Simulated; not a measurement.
# C2H6AlN: rigid torsion scan in Python

A script is to give a rigid torsion scan; the system is C2H6AlN. SMILES: N[CH]1[CH2][AlH]1.

Computed with the Python package of the program. Level of theory: r2SCAN0/6-31G*.

### 1 Starting point

Bond lengths: N1–C2 1.397 Å, C2–C3 1.512 Å, C2–Al4 2.006 Å, C3–Al4 2.002 Å, N1–H5 1.099 Å, N1–H6 1.054 Å, C2–H7 1.135 Å, C3–H8 1.047 Å, C3–H9 1.168 Å, Al4–H10 1.533 Å. Angles (14 of 18 angles, heavy atoms first): N1–C2–C3 110.0°, N1–C2–Al4 115.5°, C3–C2–Al4 67.7°, C2–C3–Al4 68.0°, C2–Al4–C3 44.3°, N1–C2–H7 117.9°, C3–C2–H7 115.9°, Al4–C2–H7 119.3°, C2–N1–H5 107.7°, C2–N1–H6 111.1°, C2–C3–H8 117.7°, C2–C3–H9 111.6°, Al4–C3–H8 120.2°, Al4–C3–H9 113.5°.

No structure file is read: the coordinates are typed or built in the script.

### 2 The code

File c2h6aln_torsion.py:

```python
import dft as az
from ase import Atoms

atoms = Atoms(["N", "C", "C", "Al", "H", "H", "H", "H", "H", "H"], positions=[
    (-1.2925, 0.6701, 0.252),
    (0.0839, 0.4391, 0.1823),
    (0.3748, -1.0279, 0.4057),
    (0.722, -0.4732, -1.4859),
    (-1.494, 1.6355, -0.2331),
    (-1.5972, 0.8453, 1.2459),
    (0.7719, 1.1682, 0.7156),
    (-0.4327, -1.6557, 0.631),
    (1.3479, -1.1832, 1.0325),
    (1.5991, -0.4693, -2.743),
])

first = (
    az.Crystal.molecule_from_ase(atoms).calculation()
    .basis(gaussian="6-31G*")
    .functional("r2scan0")
    .relax(force_tolerance=0.02, max_steps=80)
)
atoms.positions = first.run(threads=1, backend="cpu").report["positions_ang"]

start = atoms.get_dihedral(2, 1, 0, 4)
energies = {}
for turn in range(0, 360, 40):
    turned = atoms.copy()
    turned.set_dihedral(2, 1, 0, 4, start + turn, indices=[0, 4, 5])
    model = az.Crystal.molecule_from_ase(turned).calculation()
    model = model.basis(gaussian="6-31G*")
    model = model.functional("r2scan0")
    energies[round((start + turn) % 360)] = model.run(threads=1, backend="cpu").report["free_energy_ev"]
floor = min(energies.values())
print("dihedral C2-C1-N0-H4 (deg)   E - E(min) (kJ/mol)")
for angle, e in sorted(energies.items()):
    print(f"{angle:8d} {96.485332 * (e - floor):14.3f}  " + "#" * int(30 * (e - floor) / max(max(energies.values()) - floor, 1e-9)))
```

### 3 Launch

The run is started by

```
$ python c2h6aln_torsion.py
```

Standard output:

```text
dihedral C2-C1-N0-H4 (deg)   E - E(min) (kJ/mol)
      25        141.406  #################
      65        223.395  ###########################
     105        198.029  ########################
     145         70.181  ########
     185          0.000
     225         71.532  ########
     265        217.552  ##########################
     305        242.778  ##############################
     345        145.521  #################
```

Wall time 2.2 min (1 thread of Arm Neoverse V1, shared host); peak memory 0.25 GiB.

### 4 Path of the relaxation of run 0

Relaxation path:

| step | energy from step 1 (eV) | largest force component (eV/Å) |
| --- | --- | --- |
| 1 | 0.0000 | 4.0319 |
| 2 | -0.5402 | 1.3189 |
| 3 | -0.6665 | 0.4267 |
| 4 | -0.6962 | 0.2056 |
| 5 | -0.7388 | 0.4051 |
| 6 | -0.8155 | 0.8687 |
| 7 | -1.0009 | 1.0821 |
| 8 | -1.1995 | 1.1078 |
| 9 | -1.1856 | 2.0173 |
| 10 | -1.2849 | 0.6492 |
| 11 | -1.3239 | 0.2055 |
| 12 | -1.3238 | 0.2040 |
| 13 | -1.3294 | 0.0634 |
| 14 | -1.3297 | 0.0352 |
| 15 | -1.3297 | 0.0077 |

Step 1 is the start. Steps 9, 12 were tried and not accepted.

Before: Bond lengths: N1–C2 1.397 Å, C2–C3 1.512 Å, C2–Al4 2.006 Å, C3–Al4 2.002 Å, N1–H5 1.099 Å, N1–H6 1.054 Å, C2–H7 1.135 Å, C3–H8 1.047 Å, C3–H9 1.168 Å, Al4–H10 1.533 Å. Angles (14 of 18 angles, heavy atoms first): N1–C2–C3 110.0°, N1–C2–Al4 115.5°, C3–C2–Al4 67.7°, C2–C3–Al4 68.0°, C2–Al4–C3 44.3°, N1–C2–H7 117.9°, C3–C2–H7 115.9°, Al4–C2–H7 119.3°, C2–N1–H5 107.7°, C2–N1–H6 111.1°, C2–C3–H8 117.7°, C2–C3–H9 111.6°, Al4–C3–H8 120.2°, Al4–C3–H9 113.5°.

After: Bond lengths: N1–C2 1.509 Å, C2–C3 1.536 Å, N1–Al4 2.002 Å, C2–Al4 1.897 Å, C3–Al4 1.940 Å, N1–H5 1.012 Å, N1–H6 1.020 Å, C2–H7 1.087 Å, C3–H8 1.098 Å, C3–H9 1.089 Å, Al4–H10 1.575 Å. Angles (14 of 24 angles, heavy atoms first): N1–C2–C3 102.1°, N1–C2–Al4 71.0°, C3–C2–Al4 67.9°, C2–N1–Al4 63.6°, C2–C3–Al4 64.9°, N1–Al4–C2 45.4°, N1–Al4–C3 73.8°, C2–Al4–C3 47.2°, N1–C2–H7 114.8°, C3–C2–H7 121.9°, Al4–C2–H7 164.7°, C2–N1–H5 112.7°, C2–N1–H6 115.3°, Al4–N1–H5 120.4°.

Run 0 is this relaxation; the runs after it count from 1.

### 5 Run by run

One row for each of the 9 runs:

```csv
run,turn (°),energy from run 1 (eV),SCF cycles,CPU time (s)
1,0,0.0000,18,5.1
2,40,0.7414,18,5
3,80,2.2548,18,4.9
4,120,2.5162,19,5
5,160,1.5082,18,5
6,200,1.4656,18,4.6
7,240,2.3153,17,4.5
8,280,2.0524,18,4.9
9,320,0.7274,18,4.9
```

### 6 Results

| quantity | value |
| --- | --- |
| runs compared | 9 |
| range of energy | 2.516 eV |
| lowest point, turn (°) | 0 |

**Reading.** The lowest point lies at a turn of 0°, the highest 2.516 eV (242.8 kJ/mol) above it at 120°. The rest of the molecule is held rigid, so the true barrier is lower. A rise of this size means atoms colliding or a bond breaking, not a torsion barrier. Run 0: The relaxation took 12 moves; the largest shift is 1.094 Å, of atom 6 (H). So large a move can change the bonding: the results belong to the relaxed structure. The scan is rigid, so its barriers lie above those of a relaxed path; they are electronic energies in a modest basis. With rigid groups the curve can differ much from the relaxed barrier, and equivalent turns needn't return to the same energy.
